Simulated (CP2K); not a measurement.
# CH7BN2Si (SMILES BN[SiH]1CN1): IPEA1-xTB

Aim: the energy change on altering one bond length of CH7BN2Si at IPEA1-xTB, from 2 runs. 

The results are computed with CP2K 2026.2.

2 further runs of the same task are left out: 1 that didn't finish, 1 set aside as unsound or not needed.

## 1. The system as given

CH7BN2Si has 12 atoms, charge 0, and is taken as a singlet. SMILES: `BN[SiH]1CN1`. Geometry: a rough force-field guess. This is one conformer, not always the lowest.

Bond lengths: B1–N2 1.512 Å, N2–Si3 1.813 Å, Si3–C4 1.863 Å, Si3–N5 1.865 Å, C4–N5 1.397 Å, B1–H6 1.244 Å, B1–H7 1.132 Å, N2–H8 1.059 Å, Si3–H9 1.405 Å, C4–H10 1.113 Å, C4–H11 1.140 Å, N5–H12 1.014 Å. Some angles: B1–N2–Si3 108.8°, N2–Si3–C4 112.5°, N2–Si3–N5 107.2°, C4–Si3–N5 44.0°, Si3–C4–N5 68.1°, Si3–N5–C4 67.9°, B1–N2–H8 109.6°, Si3–N2–H8 107.3°, N2–B1–H6 116.5°, N2–B1–H7 122.6°.

## 2. Energy and gradient at IPEA1-xTB

mol.inp reads:

```
&GLOBAL
    PROJECT_NAME mol
    RUN_TYPE ENERGY_FORCE
    PRINT_LEVEL MEDIUM
&END

&FORCE_EVAL
    METHOD QUICKSTEP
    &DFT
        CHARGE 0
        MULTIPLICITY 1
        &QS
            METHOD XTB
            EPS_DEFAULT 1.0E-10
            &XTB
                GFN_TYPE TBLITE
                &TBLITE
                    METHOD IPEA1
                &END
                CHECK_ATOMIC_CHARGES F
            &END
        &END
        &POISSON
            PERIODIC NONE
            POISSON_SOLVER ANALYTIC
        &END
        &SCF
            SCF_GUESS ATOMIC
            EPS_SCF 1.0E-06
            MAX_SCF 150
            ADDED_MOS 8
            &DIAGONALIZATION
                ALGORITHM STANDARD
            &END
            &MIXING
                METHOD DIRECT_P_MIXING
                ALPHA 0.4
            &END
        &END
        &PRINT
            &MOMENTS
                PERIODIC F
                REFERENCE COM
                MAX_MOMENT 1
            &END
            &MO ON
                ENERGIES T
                OCCUPATION_NUMBERS T
                NDIGITS 6
                &EACH
                    QS_SCF 0
                &END
                ADD_LAST NUMERIC
            &END
            &HIRSHFELD OFF
            &END
        &END
    &END
    &SUBSYS
        &CELL
            ABC [angstrom] 15 17.7 15.6
            PERIODIC NONE
        &END
        &COORD
            B      7.067500     7.134550     9.121900
            N      8.164800     8.115950     8.777200
            Si     7.580500     9.200750     7.447900
            C      8.055900    10.981650     7.721200
            N      9.009300    10.297850     6.963200
            H      5.990700     7.620850     9.510600
            H      7.201200     6.013650     9.034700
            H      8.370500     8.727750     9.616400
            H      7.121900     8.594150     6.266400
            H      8.320200    11.240850     8.770800
            H      7.374600    11.686350     7.138300
            H      8.893100    10.530650     5.983600
        &END
    &END
    &PRINT
        &FORCES ON
        &END
    &END
&END
```

On the command line:

```sh
$ OMP_NUM_THREADS=1 cp2k.psmp -i mol.inp -o mol.out
```

The log of the run:

```text
CP2K| version string:                                       CP2K version 2026.2
[...]
 GLOBAL| Method name                                                        CP2K
[...]
 GLOBAL| Run type                                                   ENERGY_FORCE
[...]
                             - Atoms:                                         12
[...]
                             - Spherical basis functions:                     43
[...]
 Number of electrons:                                                         28
[...]
  *** SCF run converged in    22 steps ***
[...]
  Fermi energy:                                                -0.30995866510413
[...]
 TB_DIPOLE| Moment [Debye]         -0.96695810       1.42108138      -0.19648107
 TB_DIPOLE| Derivative [a.u.]       0.00000000       0.00000000       0.00000000
[...]
 ENERGY| Total FORCE_EVAL ( QS ) energy [hartree]            -17.444560139825764
 FORCES| Atomic forces [hartree/bohr]
 FORCES|   Atom     x               y               z               |f|
 FORCES|      1 -1.16667985E-03  7.13018644E-02  6.77411342E-03   7.16324341E-02
 FORCES|      2 -3.80524594E-02 -1.64309463E-04  6.29517087E-03   3.85700122E-02
 FORCES|      3  5.34267343E-02 -8.95770890E-03  1.83818342E-02   5.72061912E-02
 FORCES|      4 -8.46947487E-02  3.94291851E-02  2.81613247E-02   9.75752085E-02
 FORCES|      5  1.71161230E-03 -5.85522608E-02 -2.14848869E-02   6.23930864E-02
 FORCES|      6  2.42679356E-02 -1.42654494E-02  1.74048821E-03   2.82039899E-02
 FORCES|      7  5.34557989E-03 -3.40054138E-02 -1.01994417E-02   3.59022562E-02
 FORCES|      8 -8.53934777E-03 -1.21149516E-02 -2.34991125E-02   2.77831028E-02
 FORCES|      9  7.74220427E-04 -9.37943062E-04  2.34115192E-03   2.63820900E-03
 FORCES|     10 -2.44712972E-03  8.09001414E-03 -2.84493599E-02   2.96783229E-02
 FORCES|     11  3.50167672E-02  8.21401664E-05  2.76537463E-02   4.46196192E-02
 FORCES|     12  1.43575157E-02  1.00948332E-02 -7.71502874E-03   1.91720000E-02
 FORCES| Sum    -6.10622664E-16  9.19403442E-17 -1.47451495E-17
[...]
```

Run time: 0.3 s. Hardware: 1 thread of Arm Neoverse V1, shared host.

## 3. The distorted shape at the same level

run.inp reads:

```
&FORCE_EVAL
   METHOD QS
   &DFT
      &QS
         METHOD XTB
         EPS_DEFAULT 1.0E-10
         &XTB
            GFN_TYPE TBLITE
            &TBLITE
               METHOD IPEA1
            &END TBLITE
            CHECK_ATOMIC_CHARGES F
         &END XTB
      &END QS
      &POISSON
         PERIODIC NONE
         POISSON_SOLVER ANALYTIC
      &END POISSON
      &SCF
         SCF_GUESS ATOMIC
         EPS_SCF 1.0E-06
         MAX_SCF 150
         ADDED_MOS 8
         &DIAGONALIZATION
            ALGORITHM STANDARD
         &END DIAGONALIZATION
         &MIXING
            METHOD DIRECT_P_MIXING
            ALPHA 0.4
         &END MIXING
      &END SCF
      &PRINT
         &MOMENTS
            PERIODIC F
            REFERENCE COM
            MAX_MOMENT 1
         &END MOMENTS
         &MO ON
            ENERGIES T
            OCCUPATION_NUMBERS T
            NDIGITS 6
            &EACH
               QS_SCF 0
            &END EACH
            ADD_LAST NUMERIC
         &END MO
         &HIRSHFELD OFF
         &END HIRSHFELD
      &END PRINT
   &END DFT
   &SUBSYS
      &CELL
         ABC 15 17.7 15.6
         PERIODIC NONE
      &END CELL
      &COORD
         B      7.067500     7.134550     9.121900
         N      8.164800     8.115950     8.777200
         Si     7.580500     9.200750     7.447900
         C      8.055900    10.981650     7.721200
         N      9.009300    10.297850     6.963200
         H      5.990700     7.620850     9.510600
         H      7.201200     6.013650     9.034700
         H      8.370500     8.727750     9.616400
         H      7.121900     8.594150     6.266400
         H      8.412703    11.331568     9.138153
         H      7.374600    11.686350     7.138300
         H      8.893100    10.530650     5.983600
      &END COORD
   &END SUBSYS
   &PRINT
      &FORCES ON
      &END FORCES
   &END PRINT
&END FORCE_EVAL
&GLOBAL
   PROJECT_NAME run
   RUN_TYPE ENERGY_FORCE
   PRINT_LEVEL MEDIUM
&END GLOBAL
```

On the command line:

```sh
$ OMP_NUM_THREADS=1 cp2k.psmp -i run.inp -o run.out
```

The log of the run:

```text
CP2K| version string:                                       CP2K version 2026.2
[...]
 GLOBAL| Method name                                                        CP2K
[...]
 GLOBAL| Run type                                                   ENERGY_FORCE
[...]
                             - Atoms:                                         12
[...]
                             - Spherical basis functions:                     43
[...]
 Number of electrons:                                                         28
[...]
  *** SCF run converged in    21 steps ***
[...]
  Fermi energy:                                                -0.30910057512364
[...]
 TB_DIPOLE| Moment [Debye]         -0.98944236       1.41754003      -0.35654336
 TB_DIPOLE| Derivative [a.u.]       0.00000000       0.00000000       0.00000000
[...]
 ENERGY| Total FORCE_EVAL ( QS ) energy [hartree]            -17.371956857538763
 FORCES| Atomic forces [hartree/bohr]
 FORCES|   Atom     x               y               z               |f|
 FORCES|      1 -1.13792509E-03  7.14310022E-02  6.68366249E-03   7.17520334E-02
 FORCES|      2 -3.85890073E-02 -2.62799121E-04  6.04308715E-03   3.90602029E-02
 FORCES|      3  5.70043645E-02 -2.63937222E-03  2.49971606E-02   6.23002560E-02
 FORCES|      4 -6.47271137E-02  4.78126563E-02  9.79324430E-02   1.26753354E-01
 FORCES|      5 -1.87187699E-03 -5.26115675E-02 -1.33531573E-02   5.43119487E-02
 FORCES|      6  2.42703032E-02 -1.42611501E-02  1.72242034E-03   2.82027437E-02
 FORCES|      7  5.33638473E-03 -3.40223735E-02 -1.01635758E-02   3.59067846E-02
 FORCES|      8 -8.44651139E-03 -1.18596700E-02 -2.33920132E-02   2.75532504E-02
 FORCES|      9 -7.38792185E-04 -4.65602275E-04  3.12713922E-03   3.24678288E-03
 FORCES|     10 -2.57343887E-02 -1.90734796E-02 -1.20510399E-01   1.24694878E-01
 FORCES|     11  3.84984011E-02  2.60471113E-03  3.40879379E-02   5.14868810E-02
 FORCES|     12  1.61361617E-02  1.33476446E-02 -7.17470577E-03   2.21362087E-02
 FORCES| Sum     1.73472348E-16  2.44596010E-16 -5.68989300E-16
[...]
```

Wall time 0.3 s (1 thread of Arm Neoverse V1, shared host).

## 4. Results

At IPEA1-xTB:

```
                                                          quantity         value
                                         first shape: total energy  -17.44456 Eh
            first shape: dipole moment (from atomic charges alone)        1.73 D
                                          first shape: HOMO energy     -10.08 eV
                                          first shape: LUMO energy      -7.54 eV
                                        first shape: HOMO–LUMO gap       2.54 eV
                             first shape: largest force on an atom    5.018 eV/Å
                                     distorted shape: total energy  -17.37196 Eh
        distorted shape: dipole moment (from atomic charges alone)        1.77 D
                                      distorted shape: HOMO energy     -10.09 eV
                                      distorted shape: LUMO energy      -7.52 eV
                                    distorted shape: HOMO–LUMO gap       2.58 eV
                         distorted shape: largest force on an atom    6.518 eV/Å
energy change with the C4–H10 bond stretched from 1.113 to 1.503 Å      1.976 eV
```

What this shows: With the C4–H10 bond stretched from 1.113 to 1.503 Å the energy rises by 1.98 eV (46 kcal/mol). The first shape isn't relaxed at this level, so the change isn't measured from a minimum. The largest force (first shape) is 5.02 eV/Å: the shape isn't a stationary point for this species at this level. The dipole (first shape) comes from point charges on the atoms alone, without atomic dipoles, so it is partial. The dipole (distorted shape) comes from point charges on the atoms alone, without atomic dipoles, so it is partial.
